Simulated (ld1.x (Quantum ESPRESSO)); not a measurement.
# An RRKJ potential for sulfur, from input to tests

Aim: build the potential from the settings below, then test how well it stands in for the atom: other configurations, scattering, ghost states and the plane-wave cutoff that it needs.

Method: ld1.x (Quantum ESPRESSO) 7.5, PBE, non-relativistic.

**1. The design**

Typed settings, in words:

| Quantity | Value |
| --- | --- |
| element | sulfur (S, Z = 16) |
| type | norm-conserving RRKJ (Kleinman–Bylander form) |
| frozen core | [He] |
| valence charge | 14 |
| reference configuration | 2s2 2p6 3s2 3p4 |
| partial waves | 2s (bound): rc 0.70 bohr; 3d channel at 0.35 Ry: rc 0.65 bohr; 2p (bound): rc 0.80 bohr |
| occupied shells without a wave | 3p, 3s |
| local potential | the p channel |
| core correction | a·sin(br)/r model core, default radius (core density twice the valence density) |

**2. The generation run**

File S.in:

```
 &input
   title='S', zed=16., rel=0, dft='PBE', iswitch=3,
   config='[Ne] 3s2 3p4 3d-2',
   nld=3, rlderiv=0.90, eminld=-17.0, emaxld=5.0, deld=0.04
 /
 &inputp
   pseudotype=2, tm=.false., lloc=1,
   nlcc=.true.,
   file_pseudopw='S.UPF', file_wfcaegen='ae.wfc', file_wfcncgen='nc.wfc', file_beta='beta', file_chi='chi'
 /
3
2S  1  0   2.00   0.00  0.70  0.70  0.0
3D  3  2  -2.00   0.35  0.65  0.65  0.0
2P  2  1   6.00   0.00  0.80  0.80  0.0
 &test
   configts(1)='2s2 2p6 3s2 3p4'
 /
```

On the command line:

```
ld1.x < S.in > S.out
```

What the program wrote to S.out (without the banner and most projector matrices):

```text
     Program LD1 v.7.5
     --------------------------- All-electron run ----------------------------

     S

     atomic number is 16.00
     dft =PBE   lsd =0 sic =0 latt =0  beta=0.20 tr2=1.0E-14
     Exchange-correlation= PBE
                           (   1   4   3   4   0   0   0)
     mesh =1151 r(mesh) =  99.72449 a.u. xmin = -7.00 dx = 0.01250
     1 Ry =  13.60569312 eV

     n l     nl                  e(Ry)          e(Ha)          e(eV)
     1 0     1S 1( 2.00)      -176.2179       -88.1090     -2397.5669
     2 0     2S 1( 2.00)       -15.4662        -7.7331      -210.4285
     2 1     2P 1( 6.00)       -11.5019        -5.7509      -156.4912
     3 0     3S 1( 2.00)        -1.2600        -0.6300       -17.1434
     3 1     3P 1( 4.00)        -0.5161        -0.2580        -7.0213

     final scf error:  9.4E-15 reached in  25 iterations

     Etot =    -795.831310 Ry,    -397.915655 Ha,  -10827.836584 eV

     Ekin =     794.794364 Ry,     397.397182 Ha,   10813.728216 eV
     Encl =   -1893.559534 Ry,    -946.779767 Ha,  -25763.189925 eV
     Eh   =     353.694887 Ry,     176.847443 Ha,    4812.264091 eV
     Exc  =     -50.761028 Ry,     -25.380514 Ha,    -690.638966 eV

     normalization and overlap integrals

     s(1S/1S) =  1.000000  <r> =   0.0973  <r2> =    0.0127  r(max) =   0.0641
     s(2S/2S) =  1.000000  <r> =   0.4811  <r2> =    0.2753  r(max) =   0.3877
     s(2P/2P) =  1.000000  <r> =   0.4432  <r2> =    0.2455  r(max) =   0.3254
     s(3S/3S) =  1.000000  <r> =   1.7003  <r2> =    3.3654  r(max) =   1.4225
     s(3P/3P) =  1.000000  <r> =   2.0716  <r2> =    5.1752  r(max) =   1.6119

     ------------------------ End of All-electron run ------------------------

     --------------------- Generating NC pseudopotential ---------------------

      Generating local pot.: lloc=1, matching radius rcloc =   0.8000

      Computing core charge for nlcc:

       r > 0.13 : true rho core
       r < 0.13 : rho core = a sin(br)/r    a=  99.38  b=  18.27

      Integrated core pseudo-charge :   7.18

      Wfc   2S  rcut= 0.706  Estimated cut-off energy=      261.60 Ry
      This function has    0 nodes for 0 < r <    0.706

      Wfc   3D  rcut= 0.655  Estimated cut-off energy=      520.44 Ry
      This function has    0 nodes for 0 < r <    0.655

     ------------------- End of pseudopotential generation -------------------

     [... the all-electron block is printed once more ...]


     Computing logarithmic derivative in   0.90139
     Computing logarithmic derivative in   0.90139
     Computing the partial wave expansion
     R is outside the sphere for l=    0 j= 0.00
       no projector for channel:   1
     R is outside the sphere for l=    2 j= 0.00

     ---------------------- Testing the pseudopotential ----------------------

     S

     atomic number is 16.00   valence charge is 14.00
     dft =PBE   lsd =0 sic =0 latt =0  beta=0.20 tr2=1.0E-14
     mesh =1151 r(mesh) =  99.72449 xmin = -7.00 dx = 0.01250

     n l     nl             e AE (Ry)        e PS (Ry)    De AE-PS (Ry)
     1 0     2S   1( 2.00)      -15.46621      -15.46621        0.00000
     2 1     2P   1( 6.00)      -11.50189      -11.50189       -0.00000
     2 0     3S   1( 2.00)       -1.26002       -1.19918       -0.06083  !
     3 1     3P   1( 4.00)       -0.51605       -0.45665       -0.05941  !

     eps = 4.4E-15  iter = 17

     Etot =    -795.831310 Ry,    -397.915655 Ha,  -10827.836584 eV
     Etotps =  -307.875692 Ry,    -153.937846 Ha,   -4188.862183 eV

     Ekin =     202.674144 Ry,     101.337072 Ha,    2757.522203 eV
     Encl =    -695.754930 Ry,    -347.877465 Ha,   -9466.228070 eV
     Ehrt =     199.277633 Ry,      99.638817 Ha,    2711.310321 eV
     Ecxc =     -43.548139 Ry,     -21.774069 Ha,    -592.502612 eV
     (Ecc =     -11.737504 Ry,      -5.868752 Ha,    -159.696883 eV)
     Epseu=      29.475600 Ry,      14.737800 Ha,     401.035974 eV

     ---------------------- End of pseudopotential test ----------------------
```

It took 1.1 s on 1 thread, shared host. (Generation and the later configuration tests together.)

All-electron and pseudo partial waves u(r) = r·R(r), from the program's wave files:

```tsv
r (bohr)	2p AE	2p PS
0.040	0.1516	0.0531
0.080	0.4491	0.2047
0.120	0.7570	0.4331
0.160	1.0187	0.7053
0.200	1.2159	0.9832
0.240	1.3482	1.2297
0.280	1.4225	1.4166
0.320	1.4489	1.5287
0.360	1.4378	1.5656
0.400	1.3987	1.5384
0.440	1.3398	1.4650
0.480	1.2676	1.3644
0.520	1.1872	1.2526
0.560	1.1028	1.1411
0.600	1.0172	1.0361
0.640	0.9327	0.9402
0.680	0.8510	0.8531
0.720	0.7731	0.7735
0.760	0.6997	0.6997
0.800	0.6312	0.6312
0.840	0.5677	0.5677
0.880	0.5094	0.5094
0.920	0.4560	0.4560
0.960	0.4075	0.4075
1.000	0.3636	0.3636
1.040	0.3240	0.3240
```

**3. Testing the new file in other configurations**

File S.test.in:

```
 &input
   title='S', zed=16., rel=0, dft='PBE', iswitch=2,
   config='[Ne] 3s2 3p4 3d-2'
 /
 &test
   file_pseudo='S.UPF', nconf=8,
   configts(1)='2s2 2p6 3s2 3p4',
   configts(2)='2s2 2p6 3s2 3p3',
   configts(3)='2s2 2p6 3s2 3p2',
   configts(4)='2s2 2p6 3s2 3p1',
   configts(5)='2s1 2p6 3s2 3p4',
   configts(6)='2s2 2p6 3s2 3p3.5',
   configts(7)='2s2 2p5 3s2 3p4',
   configts(8)='2s2 2p6 3s0 3p6'
 /
```

On the command line:

```
ld1.x < S.test.in > S.test.out
```

S.test.out, the pseudopotential blocks:

```text
     ---------------------- Testing the pseudopotential ----------------------

     S

     atomic number is 16.00   valence charge is 14.00
     dft =PBE   lsd =0 sic =0 latt =0  beta=0.20 tr2=1.0E-14
     mesh =1151 r(mesh) =  99.72449 xmin = -7.00 dx = 0.01250

     n l     nl             e AE (Ry)        e PS (Ry)    De AE-PS (Ry)
     1 0     2S   1( 2.00)      -15.46621      -15.46621        0.00000
     2 1     2P   1( 6.00)      -11.50189      -11.50189       -0.00000
     2 0     3S   1( 2.00)       -1.26002       -1.19918       -0.06083  !
     3 1     3P   1( 4.00)       -0.51605       -0.45665       -0.05941  !

     eps = 4.9E-15  iter = 15

     Etot =    -795.831310 Ry,    -397.915655 Ha,  -10827.836584 eV
     Etotps =  -307.875691 Ry,    -153.937846 Ha,   -4188.862174 eV

     Ekin =     202.674145 Ry,     101.337072 Ha,    2757.522215 eV
     Encl =    -695.754930 Ry,    -347.877465 Ha,   -9466.228067 eV
     Ehrt =     199.277633 Ry,      99.638816 Ha,    2711.310314 eV
     Ecxc =     -43.548139 Ry,     -21.774069 Ha,    -592.502612 eV
     (Ecc =     -11.737504 Ry,      -5.868752 Ha,    -159.696883 eV)
     Epseu=      29.475601 Ry,      14.737800 Ha,     401.035976 eV

     ---------------------- End of pseudopotential test ----------------------

     ---------------------- Testing the pseudopotential ----------------------

     S

     [...]
     n l     nl             e AE (Ry)        e PS (Ry)    De AE-PS (Ry)
     1 0     2S   1( 2.00)      -16.32901      -16.28670       -0.04231  !
     2 1     2P   1( 6.00)      -12.36662      -12.32271       -0.04391  !
     2 0     3S   1( 2.00)       -2.02172       -1.94001       -0.08171  !
     3 1     3P   1( 3.00)       -1.23538       -1.15413       -0.08125  !

     eps = 7.9E-15  iter = 17

     Etot =    -794.965313 Ry,    -397.482657 Ha,  -10816.054098 eV
     Etotps =  -307.080382 Ry,    -153.540191 Ha,   -4178.041441 eV
     dEtot_ae =       0.865997 Ry
     dEtot_ps =       0.795309 Ry,   Delta E=       0.070688 Ry

     [...]
     ---------------------- End of pseudopotential test ----------------------

     ---------------------- Testing the pseudopotential ----------------------

     S

     [...]
     n l     nl             e AE (Ry)        e PS (Ry)    De AE-PS (Ry)
     1 0     2S   1( 2.00)      -17.35649      -17.26380       -0.09269  !
     2 1     2P   1( 6.00)      -13.39785      -13.30048       -0.09736  !
     2 0     3S   1( 2.00)       -2.88528       -2.78800       -0.09729  !
     3 1     3P   1( 2.00)       -2.05709       -1.95754       -0.09954  !

     eps = 1.3E-15  iter = 14

     Etot =    -793.326602 Ry,    -396.663301 Ha,  -10793.758288 eV
     Etotps =  -305.532329 Ry,    -152.766165 Ha,   -4156.979112 eV
     dEtot_ae =       2.504709 Ry
     dEtot_ps =       2.343362 Ry,   Delta E=       0.161347 Ry

     [...]
     ---------------------- End of pseudopotential test ----------------------

     ---------------------- Testing the pseudopotential ----------------------

     S

     [...]
     n l     nl             e AE (Ry)        e PS (Ry)    De AE-PS (Ry)
     1 0     2S   1( 2.00)      -18.52790      -18.37358       -0.15432  !
     2 1     2P   1( 6.00)      -14.57512      -14.41131       -0.16381  !
     2 0     3S   1( 2.00)       -3.82802       -3.72097       -0.10705  !
     3 1     3P   1( 1.00)       -2.96036       -2.84663       -0.11374  !

     eps = 4.1E-16  iter = 14

     Etot =    -790.823966 Ry,    -395.411983 Ha,  -10759.708201 eV
     Etotps =  -303.136775 Ry,    -151.568387 Ha,   -4124.385932 eV
     dEtot_ae =       5.007344 Ry
     dEtot_ps =       4.738916 Ry,   Delta E=       0.268427 Ry

     [...]
     ---------------------- End of pseudopotential test ----------------------

     ---------------------- Testing the pseudopotential ----------------------

     S

     [...]
     n l     nl             e AE (Ry)        e PS (Ry)    De AE-PS (Ry)
     1 0     2S   1( 1.00)      -17.79500      -17.95410        0.15910  !
     2 1     2P   1( 6.00)      -13.92945      -14.04412        0.11467  !
     2 0     3S   1( 2.00)       -2.24758       -2.16641       -0.08118  !
     3 1     3P   1( 4.00)       -1.40859       -1.30185       -0.10674  !

     eps = 3.7E-15  iter = 17

     Etot =    -779.220963 Ry,    -389.610481 Ha,  -10601.841296 eV
     Etotps =  -291.187068 Ry,    -145.593534 Ha,   -3961.801890 eV
     dEtot_ae =      16.610347 Ry
     dEtot_ps =      16.688623 Ry,   Delta E=      -0.078276 Ry

     [...]
     ---------------------- End of pseudopotential test ----------------------

     ---------------------- Testing the pseudopotential ----------------------

     S

     [...]
     n l     nl             e AE (Ry)        e PS (Ry)    De AE-PS (Ry)
     1 0     2S   1( 2.00)      -15.87511      -15.85469       -0.02043  !
     2 1     2P   1( 6.00)      -11.91155      -11.89050       -0.02106  !
     2 0     3S   1( 2.00)       -1.62617       -1.55412       -0.07205  !
     3 1     3P   1( 3.50)       -0.86115       -0.79028       -0.07087  !

     eps = 7.5E-16  iter = 17

     Etot =    -795.488324 Ry,    -397.744162 Ha,  -10823.170026 eV
     Etotps =  -307.565328 Ry,    -153.782664 Ha,   -4184.639472 eV
     dEtot_ae =       0.342986 Ry
     dEtot_ps =       0.310363 Ry,   Delta E=       0.032623 Ry

     [...]
     ---------------------- End of pseudopotential test ----------------------

     ---------------------- Testing the pseudopotential ----------------------

     S

     [...]
     n l     nl             e AE (Ry)        e PS (Ry)    De AE-PS (Ry)
     1 0     2S   1( 2.00)      -17.90682      -18.01171        0.10489  !
     2 1     2P   1( 5.00)      -14.08270      -14.10497        0.02226  !
     2 0     3S   1( 2.00)       -2.24972       -2.16769       -0.08203  !
     3 1     3P   1( 4.00)       -1.41211       -1.30244       -0.10968  !

     eps = 4.3E-15  iter = 17

     Etot =    -783.065922 Ry,    -391.532961 Ha,  -10654.154632 eV
     Etotps =  -295.095398 Ry,    -147.547699 Ha,   -4014.977428 eV
     dEtot_ae =      12.765388 Ry
     dEtot_ps =      12.780293 Ry,   Delta E=      -0.014905 Ry

     [...]
     ---------------------- End of pseudopotential test ----------------------

     ---------------------- Testing the pseudopotential ----------------------

     S

     [...]
     n l     nl             e AE (Ry)        e PS (Ry)    De AE-PS (Ry)
     1 0     2S   1( 2.00)      -15.66855      -15.70566        0.03711  !
     2 1     2P   1( 6.00)      -11.70214      -11.74223        0.04009  !
     2 0     3S   1( 0.00)       -1.35404       -1.30148       -0.05256  !
     3 1     3P   1( 6.00)       -0.59336       -0.53397       -0.05938  !

     eps = 3.1E-15  iter = 14

     Etot =    -794.326077 Ry,    -397.163039 Ha,  -10807.356848 eV
     Etotps =  -306.364915 Ry,    -153.182458 Ha,   -4168.307024 eV
     dEtot_ae =       1.505233 Ry
     dEtot_ps =       1.510776 Ry,   Delta E=      -0.005543 Ry

     [...]
     ---------------------- End of pseudopotential test ----------------------
```

The tests as a table, with energies relative to 2s2 2p6 3s2 3p4.

```csv
valence configuration,charge,ΔE all-electron (eV),error AE − PS (meV)
2s2 2p6 3s2 3p3,+1,11.782,+962
2s2 2p6 3s2 3p2,+2,34.078,+2195
2s2 2p6 3s2 3p1,+3,68.128,+3652
2s1 2p6 3s2 3p4,+1,225.995,-1065
2s2 2p6 3s2 3p3.5,+0.5,4.667,+444
2s2 2p5 3s2 3p4,+1,173.682,-203
2s2 2p6 3s0 3p6,0,20.480,-75
```

**4. Scattering by logarithmic derivatives**

Taken from the files of the generation run. The phase is arctan(r·u′/u) with u = r·R, unwrapped, with energies in Ry. A pole is an energy at which the radial function vanishes at the test radius. The pseudo phase is shifted by a multiple of π to meet the all-electron one at the reference energy. Levels narrower than the energy grid can be missing from the poles. The last column is the largest difference on the grid between −1 and +1 Ry.

| channel | radius (bohr) | reference (Ry) | poles AE | poles PS | window around the reference with phases within 0.05 rad (Ry) | largest difference near zero (rad) |
| --- | --- | --- | --- | --- | --- | --- |
| s | 0.90 | -15.47 | -13.56 | -13.53 | below 1.2 | 0.045 |
| p | 0.90 | -11.50 | -9.96 | -9.92 | below -0.6 | 0.069 |
| d | 0.90 | 0.35 | none | none | the whole range | 0.000 |

Phases (rad) along the scan:

```tsv
E (Ry)	p AE	p PS	d AE	d PS
-17.00	1.168	1.176	1.309	1.308
-16.04	1.119	1.129	1.302	1.301
-15.08	1.039	1.051	1.294	1.294
-14.12	0.884	0.900	1.286	1.285
-13.16	0.472	0.495	1.277	1.276
-12.20	-0.623	-0.615	1.267	1.266
-11.24	-1.302	-1.302	1.256	1.255
-10.28	-1.528	-1.525	1.244	1.243
-9.32	-1.635	-1.628	1.230	1.230
-8.36	-1.699	-1.690	1.215	1.214
-7.40	-1.745	-1.733	1.198	1.197
-6.44	-1.782	-1.767	1.178	1.178
-5.48	-1.815	-1.796	1.156	1.155
-4.52	-1.845	-1.823	1.129	1.129
-3.56	-1.875	-1.848	1.098	1.098
-2.60	-1.906	-1.874	1.061	1.061
-1.64	-1.940	-1.900	1.015	1.015
-0.68	-1.977	-1.928	0.958	0.958
0.28	-2.020	-1.958	0.886	0.886
1.24	-2.070	-1.992	0.791	0.791
2.20	-2.130	-2.031	0.664	0.664
3.16	-2.204	-2.075	0.493	0.491
4.12	-2.299	-2.128	0.264	0.259
```

**5. Plane-wave convergence, by spherical Bessel functions**

This step uses the generator's waves and projectors in a separate script. Basis: spherical Bessel functions vanishing at 20 bohr, q² up to the cutoff; potential fixed at the reference.

All-electron valence levels (Ry): 2s -15.4662, 3s -1.2600, 2p -11.5019, 3p -0.5161. The lowest levels of each channel (Ry) by cutoff; the last column sums, over occupied levels, occupation times the distance from the level at 400 Ry. A positive value at high cutoff is not a bound level.

```tsv
cutoff (Ry)	s #1	s #2	d #1	p #1	p #2	f #1	Σ f·Δε (mRy)
8	-8.4624	-0.4074	0.0706	-1.2419	0.0168	0.1174	79037.9
15	-11.4445	-0.7134	0.0705	-2.1767	-0.0036	0.1174	66771.4
25	-13.8111	-0.9954	0.0704	-3.1664	-0.0340	0.1174	55413.8
40	-15.1352	-1.1615	0.0703	-4.4906	-0.0916	0.1174	44257.9
55	-15.3814	-1.1932	0.0703	-5.8967	-0.1661	0.1174	34967.7
90	-15.4135	-1.1986	0.0703	-8.7185	-0.3176	0.1174	17355.8
120	-15.4302	-1.1986	0.0702	-10.3178	-0.3951	0.1174	7416.5
180	-15.4616	-1.1987	0.0702	-11.3352	-0.4448	0.1174	1050.6
260	-15.4660	-1.1991	0.0702	-11.4983	-0.4561	0.1174	17.1
300	-15.4661	-1.1992	0.0702	-11.4998	-0.4565	0.1174	6.3
400	-15.4663	-1.1992	0.0702	-11.5007	-0.4566	0.1174	0.0
```

The sum stays within 10 mRy from 300 Ry and within 1 mRy only somewhere over 300 Ry. The sum leaves out empty levels, which can need more. Ghost test: no level below the all-electron spectrum of its channel (s, d, p, f tested).

**6. Results**

| quantity | value |
| --- | --- |
| cutoffs for 10 and 1 mRy, occupied levels | 300 Ry and over 300 Ry |
| bound ghosts | none found |
| largest miss of a reference level | 828 meV (3s) |
| largest test error (AE − PS) | +3652 meV, for 2s2 2p6 3s2 3p1 |
| largest phase difference near zero energy, channels read | 0.069 rad |

Already in the reference configuration the 3s level is off by 828 meV; it has no partial wave or projector of its own. By total energies transferability is poor: the largest error is 3652 meV on 68.1 eV, for 2s2 2p6 3s2 3p1. That test lies far up in energy; among those under 40 eV, nearer to bonding, the largest error is 2195 meV. By its cutoff, 300 Ry for the looser tolerance, it is very hard. The tighter tolerance needs over 300 Ry, and converged work needs a cutoff nearer that. It is free of bound ghosts as far as tested. Of the channels read, p scatters worst near zero energy, by up to 0.07 rad. All of this concerns the isolated atom, not yet a solid.
